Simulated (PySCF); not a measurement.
# MnH6O3 (+3): ligand-field states

Aim: compute the ligand-field states of MnH6O3 (+3).

Computed with PySCF 2.14.0 and routines of our own; the level stands in each step. Atoms count from 0.

## 1. The starting structure

10 atoms, charge 3, states of the metal's open shell are computed; geometry from: model geometry, bond lengths from ionic radii.

## 2. Ligand-field states: state-averaged CASSCF

The job: settings as JSON, then the geometry in Å.

```
{"job": {"kind": "lf", "basis": {"metal": "x2c-TZVPall", "ligand": "x2c-SVPall"}, "nevpt": true}, "charge": 3, "metal": "Mn", "open_shell": "d4"}
Mn     0.000000     0.000000     0.000000
O      1.825000     0.000000     0.000000
H      2.400000     0.775000     0.000000
H      2.400000    -0.775000     0.000000
O     -0.912500     1.580496     0.000000
H     -1.871170     1.690961     0.000000
H     -0.528830     2.465961     0.000000
O     -0.912500    -1.580496     0.000000
H     -0.528830    -2.465961     0.000000
H     -1.871170    -1.690961     0.000000
```

With the program's defaults for keys left out, this is: state-averaged CASSCF of the metal d shell, SC-NEVPT2 on the averaged canonical orbitals, state-interaction spin-orbit coupling.

Started as:

```console
$ OMP_NUM_THREADS=1 python lf_run.py task.json out
```

This one command runs all jobs of the session in turn.

Standard output:

```text
basis functions 120, electrons 52, active (4e, 5o)
stage 1: DIIS on the effective Fock matrix, level shift 0.30
cycle   1  E = -1383.3284310871  dE = -1.383e+03  max|g| = 8.927e-01
cycle   2  E = -1383.7499385861  dE = -4.215e-01  max|g| = 4.682e-01
cycle   3  E = -1383.7955052434  dE = -4.557e-02  max|g| = 4.352e-01
cycle   4  E = -1383.8431745573  dE = -4.767e-02  max|g| = 1.642e-01
cycle   5  E = -1383.9244462753  dE = -8.127e-02  max|g| = 4.415e-02
cycle   6  E = -1383.9240281937  dE =  4.181e-04  max|g| = 6.839e-02
cycle   7  E = -1383.9146555676  dE =  9.373e-03  max|g| = 1.312e-01
cycle   8  E = -1383.8663462551  dE =  4.831e-02  max|g| = 2.980e-01
cycle   9  E = -1383.7585117231  dE =  1.078e-01  max|g| = 5.284e-01
cycle  10  E = -1383.3775002490  dE =  3.810e-01  max|g| = 9.704e-01
cycle  11  E = -1382.7165564166  dE =  6.609e-01  max|g| = 1.144e+00
cycle  12  E = -1382.1963382521  dE =  5.202e-01  max|g| = 1.228e+00
cycle  13  E = -1382.0002908867  dE =  1.960e-01  max|g| = 1.377e+00
cycle  14  E = -1382.0457868485  dE = -4.550e-02  max|g| = 1.373e+00
cycle  15  E = -1382.1443411588  dE = -9.855e-02  max|g| = 1.329e+00
stage 2: quasi-Newton rotations from the point of smallest gradient
cycle  17  E = -1383.9287113930  dE = -4.265e-03  max|g| = 1.679e-02
cycle  18  E = -1383.9292165249  dE = -5.051e-04  max|g| = 8.236e-03
cycle  19  E = -1383.9292599613  dE = -4.344e-05  max|g| = 2.778e-03
cycle  20  E = -1383.9292678199  dE = -7.859e-06  max|g| = 1.143e-03
cycle  21  E = -1383.9292685854  dE = -7.655e-07  max|g| = 3.312e-04
cycle  22  E = -1383.9292687043  dE = -1.190e-07  max|g| = 4.159e-05
cycle  23  E = -1383.9292687074  dE = -3.035e-09  max|g| = 9.814e-06
converged average energy = -1383.9292687074

 mult deg   label        CASSCF/cm-1   NEVPT2/cm-1
   5   2   5E'                 0.0           0.0
   5   2   5E''             7345.1        7436.0
   5   1   5A1'             7520.1        8900.6
   3   2   3E''            21974.8       21018.9
   3   2   3E'             22344.3       21346.1
   3   1   3A2'            22597.4       21451.5
   3   1   3A2''           22279.9       21716.0
   3   1   3A1''           22612.2       21842.6
   3   2   3E'             23361.8       22321.9
   3   1   3A2'            26385.9       23733.2
   3   2   3E''            26468.5       23884.3
   3   1   3A2''           26664.4       24235.9
   3   2   3E'             26750.6       24559.5
   3   1   3A1''           27167.4       24689.7
   3   1   3A1'            28968.2       26430.8
   3   2   3E''            28826.5       26489.7
   3   2   3E''            28167.1       27198.7
   3   1   3A2'            30425.2       28142.9
   3   2   3E'             30542.8       28565.2
   3   2   3E''            30866.6       28627.1
   1   1   1A1'            30442.8       29601.4
   1   2   1E''            31065.9       29988.0
   3   2   3E'             31501.1       30219.6
   3   1   3A1''           32783.9       30741.3
   1   2   1E'             32391.3       30922.5
   3   1   3A2''           33431.2       31082.8
   1   1   1A1''           33077.2       31291.8
   1   1   1A2''           33034.6       31470.1
   1   1   1A1'            35796.0       31779.0
   1   2   1E'             34290.4       31849.9
   1   2   1E'             36692.0       33455.8
   1   2   1E''            37634.5       33729.5
   1   1   1A2''           36941.0       34357.4
   1   1   1A1''           37247.7       34512.3
   3   1   3A1'            38381.5       35044.3
   3   2   3E''            39573.3       35462.8
   1   2   1E'             38972.5       35771.0
   1   1   1A1'            41998.7       36966.9
   1   2   1E''            38638.6       37228.2
   3   2   3E'             41126.1       37308.9
   1   1   1A1'            39058.8       38823.5
   1   1   1A2'            39014.4       38839.2
   1   2   1E''            44547.4       40079.9
   1   2   1E'             44564.0       40131.5
   1   1   1A1'            45834.6       41399.0
   1   1   1A2'            47691.5       42212.8
   1   2   1E''            49339.4       44611.4
   3   1   3A2'            53144.3       45480.9
   3   2   3E''            55598.4       48240.3
   1   1   1A1''           54593.8       49014.2
   1   2   1E'             53963.5       49540.3
   1   1   1A2''           55384.7       49645.2
   3   2   3E'             62073.9       55033.2
   3   1   3A2'            62872.3       56068.9
   1   1   1A1'            65811.9       58750.0
   1   2   1E''            67032.4       59924.0
   3   2   3E''            66930.0       60068.1
   3   1   3A2''           66510.7       60283.0
   3   1   3A1''           67008.8       60569.8
   1   2   1E'             69599.4       62656.8

spin-orbit levels / cm-1
      0.00  x1  5E' 1.00
      0.08  x1  5E' 1.00
    161.50  x2  5E' 1.00
    321.55  x2  5E' 1.00
    480.14  x1  5E' 1.00
    480.31  x1  5E' 1.00
    637.54  x2  5E' 1.00
   7554.02  x2  5E'' 0.98
   7591.34  x1  5E'' 0.95 5A1' 0.05
   7681.76  x1  5E'' 1.00
   7729.98  x2  5E'' 0.98
   7819.27  x2  5E'' 0.98
   7932.59  x2  5E'' 1.00
   9252.97  x2  5A1' 0.98
   9285.89  x2  5A1' 0.96 5E'' 0.04
   9296.46  x1  5A1' 0.95 5E'' 0.05
  21055.40  x1  3E'' 0.92 3A2' 0.07
  21174.62  x1  3E'' 1.00
  21269.43  x2  3E'' 0.72 3E' 0.21 3A2' 0.06
  21437.86  x2  3E' 0.78 3E'' 0.19
  21464.40  x2  3E'' 0.86 3E' 0.13
  21692.41  x2  3E' 0.83 3E'' 0.14
  21794.62  x2  3A2' 0.91 3E'' 0.08
  21831.19  x2  3A2'' 0.60 3A1'' 0.37
  21833.06  x1  3A2' 0.93 3E'' 0.07
  21889.17  x1  3E' 0.88 3A2'' 0.09 3E' 0.03
  21902.79  x1  3E' 0.96
  22031.14  x1  3A2'' 0.90 3E' 0.10
  22152.78  x1  3A1'' 0.97
  22347.59  x1  3E' 0.96
```

It took 17 s on 1 thread of Arm Neoverse N1, shared host; peak memory 0.29 GiB.

From this job:

| quantity | value |
| --- | --- |
| spin-orbit constant ζ | 330 cm⁻¹ |

Powder susceptibility:

| T (K) | χT (cm³ K/mol) | μ(eff) |
| --- | --- | --- |
| 2 | 0.723 | 2.40 |
| 5 | 0.748 | 2.45 |
| 10 | 0.791 | 2.52 |
| 20 | 0.876 | 2.65 |
| 30 | 0.960 | 2.77 |
| 50 | 1.122 | 3.00 |
| 75 | 1.298 | 3.22 |
| 100 | 1.447 | 3.40 |
| 150 | 1.696 | 3.68 |
| 200 | 1.904 | 3.90 |
| 250 | 2.078 | 4.08 |
| 300 | 2.223 | 4.22 |

## 3. Ligand-field states: state-averaged CASSCF (pyramidal angle at 95°)

The job: settings as JSON, then the geometry in Å.

```
{"job": {"kind": "lf", "basis": {"metal": "x2c-TZVPall", "ligand": "x2c-SVPall"}, "nevpt": true, "reuse": true}, "charge": 3, "metal": "Mn", "open_shell": "d4"}
Mn     0.000000     0.000000     0.000000
O      1.818055     0.000000    -0.159059
H      2.390867     0.775000    -0.209174
H      2.390867    -0.775000    -0.209174
O     -0.909028     1.574482    -0.159059
H     -1.866603     1.683052    -0.209174
H     -0.524264     2.458052    -0.209174
O     -0.909028    -1.574482    -0.159059
H     -0.524264    -2.458052    -0.209174
H     -1.866603    -1.683052    -0.209174
```

Method: state-averaged CASSCF of the metal d shell, SC-NEVPT2 on the averaged canonical orbitals, state-interaction spin-orbit coupling.

Standard output:

```text
basis functions 120, electrons 52, active (4e, 5o)
start from the orbitals of the previous structure
stage 1: DIIS on the effective Fock matrix, level shift 0.30
cycle   1  E = -1383.1560253987  dE = -1.383e+03  max|g| = 1.408e+00
cycle   2  E = -1383.8605887974  dE = -7.046e-01  max|g| = 2.705e-01
cycle   3  E = -1383.9077149532  dE = -4.713e-02  max|g| = 1.246e-01
cycle   4  E = -1383.9193400681  dE = -1.163e-02  max|g| = 7.153e-02
cycle   5  E = -1383.8911479671  dE =  2.819e-02  max|g| = 2.223e-01
cycle   6  E = -1383.8468964536  dE =  4.425e-02  max|g| = 3.314e-01
cycle   7  E = -1383.7112029565  dE =  1.357e-01  max|g| = 5.563e-01
cycle   8  E = -1383.5143145295  dE =  1.969e-01  max|g| = 7.472e-01
cycle   9  E = -1382.9598546609  dE =  5.545e-01  max|g| = 1.021e+00
cycle  10  E = -1382.0840136220  dE =  8.758e-01  max|g| = 1.541e+00
cycle  11  E = -1381.3392695453  dE =  7.447e-01  max|g| = 1.623e+00
cycle  12  E = -1380.8736587339  dE =  4.656e-01  max|g| = 1.405e+00
cycle  13  E = -1380.6609152909  dE =  2.127e-01  max|g| = 1.574e+00
cycle  14  E = -1380.6343301381  dE =  2.659e-02  max|g| = 1.587e+00
cycle  15  E = -1380.7024231163  dE = -6.809e-02  max|g| = 1.698e+00
stage 2: quasi-Newton rotations from the point of smallest gradient
cycle  17  E = -1383.9269545608  dE = -7.614e-03  max|g| = 4.836e-02
cycle  18  E = -1383.9285286286  dE = -1.574e-03  max|g| = 1.980e-02
cycle  19  E = -1383.9286762293  dE = -1.476e-04  max|g| = 3.344e-03
cycle  20  E = -1383.9286844772  dE = -8.248e-06  max|g| = 4.897e-04
cycle  21  E = -1383.9286848117  dE = -3.345e-07  max|g| = 2.036e-04
cycle  22  E = -1383.9286848557  dE = -4.397e-08  max|g| = 4.449e-05
cycle  23  E = -1383.9286848585  dE = -2.808e-09  max|g| = 1.406e-05
cycle  24  E = -1383.9286848588  dE = -3.035e-10  max|g| = 2.386e-06
converged average energy = -1383.9286848588

 mult deg   label        CASSCF/cm-1   NEVPT2/cm-1
   5   2   5E                  0.0           0.0
   5   2   5E               7422.8        7605.4
   5   1   5A1              7560.6        8930.4
   3   2   3E              21197.0       19912.4
   3   1   3A2             21678.7       20319.1
   3   2   3E              22280.2       21321.8
   3   1   3A1             22420.0       21816.4
   3   1   3A2             25281.8       22599.4
   3   1   3A2             23346.9       22617.9
   3   2   3E              23798.1       22702.1
   3   2   3E              25745.2       23396.4
   3   1   3A1             26615.5       24240.8
   3   2   3E              26894.0       24985.7
   3   1   3A2             28394.3       26068.6
   3   1   3A1             28969.3       26501.8
   3   2   3E              28396.0       26671.2
   3   2   3E              29349.5       27549.1
   1   1   1A1             29599.1       28249.3
   3   2   3E              30295.5       28339.4
   3   1   3A2             30556.0       28508.7
   1   2   1E              30555.1       29131.8
   3   2   3E              30974.6       29591.6
   1   2   1E              32204.3       30602.6
   3   2   3E              32445.5       30625.2
   3   1   3A2             32919.1       30950.3
   1   1   1A2             32881.4       31117.6
   1   1   1A1             33127.8       31244.6
   3   1   3A1             33587.5       31301.7
   1   2   1E              34384.5       31695.4
   1   1   1A1             35486.8       32452.0
   1   2   1E              36746.4       33889.5
   1   2   1E              37253.8       34053.5
   1   1   1A2             37008.3       34476.1
   1   1   1A1             37430.3       35027.7
   3   1   3A1             38427.5       35067.5
   3   2   3E              39417.3       35382.4
   1   2   1E              39395.3       36478.1
   1   2   1E              38968.6       37017.4
   1   1   1A1             42068.1       37226.4
   3   2   3E              41240.2       37423.5
   1   1   1A1             39903.0       39147.1
   1   1   1A2             39585.7       39192.2
   1   2   1E              44238.1       40023.4
   1   2   1E              45112.8       40669.9
   1   1   1A1             46041.1       41698.8
   1   1   1A2             47892.4       42471.1
   1   2   1E              49634.0       44918.8
   3   1   3A2             53347.4       45742.6
   3   2   3E              55802.9       48510.9
   1   1   1A2             54610.6       49107.2
   1   2   1E              54010.2       49627.3
   1   1   1A1             55371.7       49675.2
   3   2   3E              61962.3       54956.8
   3   1   3A2             62922.1       56134.4
   1   1   1A1             65687.4       58632.5
   1   2   1E              66875.9       59790.2
   3   2   3E              66885.3       60055.3
   3   1   3A1             66461.0       60257.8
   3   1   3A2             66906.8       60469.9
   1   2   1E              69701.0       62657.2

spin-orbit levels / cm-1
      0.00  x1  5E 1.00
      0.08  x1  5E 1.00
    155.06  x2  5E 1.00
    308.39  x2  5E 1.00
    459.75  x1  5E 1.00
    460.36  x1  5E 1.00
    610.04  x2  5E 1.00
   7721.02  x2  5E 0.97
   7749.49  x1  5E 0.94 5A1 0.05
   7844.71  x1  5E 1.00
   7885.14  x2  5E 0.98
   7966.85  x2  5E 0.97
   8076.25  x2  5E 1.00
   9272.17  x2  5A1 0.97
   9307.52  x2  5A1 0.95 5E 0.05
   9318.81  x1  5A1 0.95 5E 0.05
  20038.92  x1  3E 0.96
  20125.28  x1  3E 0.99
  20203.88  x2  3E 0.98
  20280.77  x2  3E 0.98
  20596.22  x2  3A2 0.97
  20631.03  x1  3A2 0.98
  21461.19  x2  3E 0.98
  21627.80  x2  3E 0.98
  21805.98  x1  3E 0.97
  21808.59  x1  3E 0.98
  22101.04  x2  3A1 0.93 3A2 0.04
  22118.36  x1  3A1 0.98
  22560.21  x1  3E 0.59 3A2 0.26 3A2 0.09
  22693.34  x1  3E 0.98
```

Run time: 11 s. Hardware: 1 thread of Arm Neoverse N1, shared host; peak memory 0.29 GiB.

Key values:

| quantity | value |
| --- | --- |
| spin-orbit constant ζ | 330 cm⁻¹ |

Powder susceptibility:

| T (K) | χT (cm³ K/mol) | μ(eff) |
| --- | --- | --- |
| 2 | 0.759 | 2.46 |
| 20 | 0.919 | 2.71 |
| 100 | 1.502 | 3.47 |
| 300 | 2.268 | 4.26 |

## 4. Ligand-field states: state-averaged CASSCF (pyramidal angle at 100°)

The job: settings as JSON, then the geometry in Å.

```
{"job": {"kind": "lf", "basis": {"metal": "x2c-TZVPall", "ligand": "x2c-SVPall"}, "nevpt": true, "reuse": true}, "charge": 3, "metal": "Mn", "open_shell": "d4"}
Mn     0.000000     0.000000     0.000000
O      1.797274     0.000000    -0.316908
H      2.363539     0.775000    -0.416756
H      2.363539    -0.775000    -0.416756
O     -0.898637     1.556485    -0.316908
H     -1.852939     1.659384    -0.416756
H     -0.510600     2.434384    -0.416756
O     -0.898637    -1.556485    -0.316908
H     -0.510600    -2.434384    -0.416756
H     -1.852939    -1.659384    -0.416756
```

With the program's defaults for keys left out, this is: state-averaged CASSCF of the metal d shell, SC-NEVPT2 on the averaged canonical orbitals, state-interaction spin-orbit coupling.

Standard output:

```text
basis functions 120, electrons 52, active (4e, 5o)
start from the orbitals of the previous structure
stage 1: DIIS on the effective Fock matrix, level shift 0.30
cycle   1  E = -1383.1596983237  dE = -1.383e+03  max|g| = 1.392e+00
cycle   2  E = -1383.8591683148  dE = -6.995e-01  max|g| = 2.612e-01
cycle   3  E = -1383.9070310209  dE = -4.786e-02  max|g| = 1.086e-01
cycle   4  E = -1383.9167132742  dE = -9.682e-03  max|g| = 7.206e-02
cycle   5  E = -1383.8913940617  dE =  2.532e-02  max|g| = 2.063e-01
cycle   6  E = -1383.8511273427  dE =  4.027e-02  max|g| = 3.069e-01
cycle   7  E = -1383.7188062691  dE =  1.323e-01  max|g| = 5.333e-01
cycle   8  E = -1383.5074863282  dE =  2.113e-01  max|g| = 7.412e-01
cycle   9  E = -1382.9667002627  dE =  5.408e-01  max|g| = 1.039e+00
cycle  10  E = -1382.1217431865  dE =  8.450e-01  max|g| = 1.533e+00
cycle  11  E = -1381.3805358268  dE =  7.412e-01  max|g| = 1.635e+00
cycle  12  E = -1380.9040902708  dE =  4.764e-01  max|g| = 1.384e+00
cycle  13  E = -1380.6362438695  dE =  2.678e-01  max|g| = 1.613e+00
cycle  14  E = -1380.5390525464  dE =  9.719e-02  max|g| = 1.614e+00
cycle  15  E = -1380.5304209529  dE =  8.632e-03  max|g| = 1.612e+00
stage 2: quasi-Newton rotations from the point of smallest gradient
cycle  17  E = -1383.9253732458  dE = -8.660e-03  max|g| = 4.094e-02
cycle  18  E = -1383.9267402164  dE = -1.367e-03  max|g| = 2.133e-02
cycle  19  E = -1383.9269393107  dE = -1.991e-04  max|g| = 3.916e-03
cycle  20  E = -1383.9269475206  dE = -8.210e-06  max|g| = 4.410e-04
cycle  21  E = -1383.9269478647  dE = -3.441e-07  max|g| = 2.101e-04
cycle  22  E = -1383.9269479045  dE = -3.985e-08  max|g| = 5.402e-05
cycle  23  E = -1383.9269479076  dE = -3.051e-09  max|g| = 1.428e-05
cycle  24  E = -1383.9269479079  dE = -3.135e-10  max|g| = 2.460e-06
converged average energy = -1383.9269479079

 mult deg   label        CASSCF/cm-1   NEVPT2/cm-1
   5   2   5E                  0.0           0.0
   5   2   5E               7665.1        8100.3
   5   1   5A1              7680.6        9015.0
   3   2   3E              19811.6       18005.0
   3   1   3A2             20598.7       18736.3
   3   2   3E              22081.6       21138.5
   3   1   3A1             22815.2       22103.8
   3   1   3A2             23476.4       22258.4
   3   1   3A2             24679.8       22579.4
   3   2   3E              24214.2       22774.4
   3   2   3E              24778.3       22819.5
   3   1   3A1             26492.1       24228.5
   1   1   1A1             27977.8       25805.7
   3   2   3E              27407.3       25820.7
   3   2   3E              28430.2       26468.3
   3   1   3A1             28989.9       26752.7
   1   2   1E              29487.1       27468.4
   3   1   3A2             29495.5       27584.4
   3   2   3E              29864.1       28305.0
   3   2   3E              30730.2       29375.7
   3   1   3A2             31142.9       29475.1
   1   2   1E              31725.1       29840.2
   3   2   3E              31654.3       30466.0
   1   1   1A2             32456.1       30702.7
   1   2   1E              34227.0       30931.2
   1   1   1A1             33297.2       30990.1
   3   1   3A2             33411.3       31756.9
   3   1   3A1             34049.1       31933.6
   3   2   3E              34081.0       32362.0
   1   1   1A1             35028.1       32576.1
   1   2   1E              36601.2       34083.3
   1   1   1A2             36545.9       34191.6
   1   2   1E              37062.9       35048.5
   3   1   3A1             38561.8       35133.2
   3   2   3E              39071.6       35193.1
   1   1   1A1             37937.9       36172.5
   1   2   1E              39356.4       36689.2
   3   2   3E              41472.8       37704.2
   1   2   1E              40634.4       38610.7
   1   1   1A1             42416.5       38638.2
   1   1   1A1             41820.9       39872.7
   1   1   1A2             40905.0       40342.2
   1   2   1E              44102.7       40363.0
   1   2   1E              45986.3       41769.7
   1   1   1A1             46776.4       42809.5
   1   1   1A2             48457.4       43190.1
   1   2   1E              50389.5       45709.9
   3   1   3A2             53957.9       46516.5
   3   2   3E              56446.7       49352.8
   1   1   1A2             54669.7       49379.3
   1   1   1A1             55346.4       49782.3
   1   2   1E              54133.2       49868.5
   3   2   3E              61663.9       54746.4
   3   1   3A2             63070.2       56324.0
   1   1   1A1             65430.4       58429.0
   1   2   1E              66579.7       59554.5
   3   2   3E              66758.5       60018.0
   3   1   3A1             66321.9       60185.3
   3   1   3A2             66623.6       60187.5
   1   2   1E              69686.7       62823.8

spin-orbit levels / cm-1
      0.00  x1  5E 1.00
      0.09  x1  5E 1.00
    136.85  x2  5E 1.00
    271.33  x2  5E 1.00
    402.19  x1  5E 1.00
    404.76  x1  5E 1.00
    533.23  x2  5E 1.00
   8201.95  x2  5E 0.94 5A1 0.06
   8204.93  x1  5E 0.91 5A1 0.09
   8321.30  x1  5E 1.00
   8339.97  x2  5E 0.98
   8395.91  x2  5E 0.95 5A1 0.04
   8498.23  x2  5E 1.00
   9330.71  x2  5A1 0.95 5E 0.04
   9375.97  x2  5A1 0.92 5E 0.08
   9390.09  x1  5A1 0.91 5E 0.09
  18178.71  x1  3E 0.98
  18248.16  x1  3E 1.00
  18270.08  x2  3E 0.99
  18297.41  x2  3E 1.00
  18988.27  x2  3A2 0.99
  19002.49  x1  3A2 1.00
  21311.65  x2  3E 0.99
  21406.84  x2  3E 0.99
  21487.79  x1  3E 0.98
  21491.38  x1  3E 0.99
  22281.83  x2  3A1 0.72 3A2 0.20 3A2 0.05
  22324.82  x1  3A2 0.66 3E 0.27 3E 0.03
  22367.15  x1  3A1 0.99
  22505.85  x2  3A2 0.66 3A1 0.16 3E 0.07
```

Wall time 11 s (1 thread of Arm Neoverse N1, shared host); peak memory 0.29 GiB.

Key values:

| quantity | value |
| --- | --- |
| spin-orbit constant ζ | 331 cm⁻¹ |

Powder susceptibility:

| T (K) | χT (cm³ K/mol) | μ(eff) |
| --- | --- | --- |
| 2 | 0.870 | 2.64 |
| 20 | 1.050 | 2.90 |
| 100 | 1.669 | 3.65 |
| 300 | 2.394 | 4.38 |

(Part 1 of 2 ends here.)
